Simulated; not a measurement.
# NbAlF2: two electronic states of one cell

Aim: solve NbAlF2 (a known cell with elements exchanged on some sites) from each of its saved states, at one geometry and mesh, and see which is lowest and how they differ.

All numbers below are computed with an electronic-structure code (DFT, r2SCAN, with U_eff = 3.78 eV on atom 7 d, U_eff = 3.78 eV on atom 8 d and an intersite V, plane waves, PAW).

## (1) The structure

Cell: a = 5.029 Å, b = 4.917 Å, c = 5.019 Å, α = 58.47°, β = 60.26°, γ = 59.94°. Nearest neighbours (Å): F1: 2 Al at 1.47 to 1.58; F2: 2 Al at 1.49 to 1.67; F3: 2 Al at 1.49 to 1.64; F4: 2 Al at 1.34 to 1.57; Al5: 4 F at 1.49 to 1.58; Al6: 4 F at 1.34 to 1.67; Nb7: 12 F at 2.62 to 3.14, 4 Nb at 2.94 to 3.13, 4 Al at 2.99 to 3.11; Nb8: 12 F at 2.65 to 3.16, 4 Al at 2.81 to 3.14, 4 Nb at 2.94 to 3.13.

As a file:

```cif
data_structure
_symmetry_space_group_name_H-M 'P 1'
_symmetry_Int_Tables_number 1
_cell_length_a 5.0292
_cell_length_b 4.9172
_cell_length_c 5.0189
_cell_angle_alpha 58.471
_cell_angle_beta 60.261
_cell_angle_gamma 59.937
_cell_volume 86.83
loop_
_atom_site_label
_atom_site_type_symbol
_atom_site_fract_x
_atom_site_fract_y
_atom_site_fract_z
_atom_site_occupancy
F1 F 0.16597 0.08968 0.13617 1
F2 F 0.63826 0.13407 0.12465 1
F3 F 0.13371 0.15086 0.63755 1
F4 F 0.12665 0.61079 0.15238 1
Al1 Al 0.99876 0.00629 0.00297 1
Al2 Al 0.23313 0.27443 0.23713 1
Nb1 Nb 0.48091 0.50365 0.49166 1
Nb2 Nb 0.75412 0.71597 0.77034 1
```

The states: A, Nb7 up, Nb8 up (collinear spin); B, Nb7 up, Nb8 down (collinear spin). Each run reads its own saved solution as saved_state.

## (2) Run from state A

input.yaml

```yaml
crystal:
  lattice:
    - [-0.027035, 3.565684, 3.546488]
    - [3.513345, 0.080072, 3.439381]
    - [3.576172, 3.521404, 0.017245]
  symmetry: { detect: false, time_reversal: true }
  atoms:
    - { symbol: F, position: [0.165967, 0.089679, 0.136169] }
    - { symbol: F, position: [0.638259, 0.134067, 0.124653] }
    - { symbol: F, position: [0.133709, 0.150862, 0.637554] }
    - { symbol: F, position: [0.126655, 0.610789, 0.152381] }
    - { symbol: Al, position: [0.998763, 0.00629, 0.002974] }
    - { symbol: Al, position: [0.233127, 0.274434, 0.237133] }
    - { symbol: Nb, position: [0.480906, 0.503652, 0.491658], spin: 1.0 }
    - { symbol: Nb, position: [0.754124, 0.715969, 0.770337], spin: 1.0 }
kpoints:
  mp_grid: { grid: [4, 5, 5], shift: [0.0, 0.0, 0.0] }
magnetization:
  spin_polarized: true
scf:
  occupations: { method: tetrahedron }
  lower_state_search: "off"
  max_iter: 200
hamiltonian:
  pseudopotentials: { kind: paw }
  xc: r2scan
  hubbard:
    projectors: all-electron-ortho-atomic
    sites:
      - { l: p, u_eff: 0.0, site: 0 }
      - { l: p, u_eff: 0.0, site: 1 }
      - { l: p, u_eff: 0.0, site: 2 }
      - { l: p, u_eff: 0.0, site: 3 }
      - { l: d, u_eff: 3.78, site: 6 }
      - { l: d, u_eff: 3.78, site: 7 }
    v: [{ species: [Nb, F], l: [d, p], v: 0.68, r_cut: 3.141 }]
basis:
  ecutwfc: 500
  fft_grid_basis: typed
output:
  forces: true
  stress: true
  eigenvalues: true
  bader: true
  populations: true
  elf: true
  write_potential: true
  volumetric_format: npy
  dos:
    e_range: [-12, 8]
    de: 0.05
    projected: { site_lists: { Al: [Al], F: [F], Nb: [Nb] } }
  write_density: true
checkpoint:
  read: saved_state
```

Command:

```
> dft run input.yaml --threads 1 --pin off --max-ram 2560MiB --backend cpu --events-out ev --progress --plain --runs-dir out
```

## (4) State B: the run

input.yaml

```yaml
crystal:
  lattice:
    - [-0.027035, 3.565684, 3.546488]
    - [3.513345, 0.080072, 3.439381]
    - [3.576172, 3.521404, 0.017245]
  atoms:
    - { symbol: F, position: [0.165967, 0.089679, 0.136169], spin: 0.0 }
    - { symbol: F, position: [0.638259, 0.134067, 0.124653], spin: 0.0 }
    - { symbol: F, position: [0.133709, 0.150862, 0.637554], spin: 0.0 }
    - { symbol: F, position: [0.126655, 0.610789, 0.152381], spin: 0.0 }
    - { symbol: Al, position: [0.998763, 0.00629, 0.002974], spin: 0.0 }
    - { symbol: Al, position: [0.233127, 0.274434, 0.237133], spin: 0.0 }
    - { symbol: Nb, position: [0.480906, 0.503652, 0.491658], spin: 1.0 }
    - { symbol: Nb, position: [0.754124, 0.715969, 0.770337], spin: -1.0 }
kpoints:
  mp_grid: { grid: [4, 5, 5], shift: [0.0, 0.0, 0.0] }
magnetization:
  spin_polarized: true
scf:
  occupations: { method: tetrahedron }
  lower_state_search: "off"
  max_iter: 200
hamiltonian:
  pseudopotentials: { kind: paw }
  xc: r2scan
  hubbard:
    projectors: all-electron-ortho-atomic
    sites:
      - { species: Nb, l: d, u_eff: 3.78 }
      - { species: F, l: p, u_eff: 0.0 }
    v: [{ species: [Nb, F], l: [d, p], v: 0.68, r_cut: 3.141 }]
basis:
  ecutwfc: 500
  fft_grid_basis: typed
output:
  forces: true
  stress: true
  eigenvalues: true
  bader: true
  populations: true
  elf: true
  write_potential: true
  volumetric_format: npy
  dos:
    e_range: [-12, 8]
    de: 0.05
    projected: { site_lists: { Al: [Al], F: [F], Nb: [Nb] } }
  write_density: true
checkpoint:
  read: saved_state
```

(Steps that only read results are left out.)

Before running it: what results should come out? Wanted: for each run, free energy; largest site moment; size of the net moment; gap; pressure; largest force.

As calculated:

```tsv
state	free energy (meV/atom)	largest site moment (μB)	size of the net moment (μB/cell)	gap (eV)	pressure (GPa)	largest force (eV/Å)	SCF cycles
A	255.2	2.84	10.00	metal	108.4	18.04	12
B	0.0	2.65	0.00	0.44	97.3	17.91	8
```

**Reading.** State B lies lowest, 255.2 meV per atom under state A. They differ in kind: A is a metal, B is gapped. The atoms are far from rest (forces to 18.0 eV/Å), so order and character hold for this geometry alone. At the same volume their pressures differ by 11.1 GPa. Every run converged, so convergence alone does not show that a state is the lowest.

Caveats: empty levels are not fully converged; the k mesh is coarse for a cell without a gap; atoms or cell far from equilibrium; forces and stress under tetrahedra may miss the slope of the energy.

Of two timed runs behind this (inputs of 8 atoms), the shorter needed 3.4 min of wall time and the longer 4.1 min, on one thread of Arm Neoverse V1. The hosts were shared, and the program was a development build.
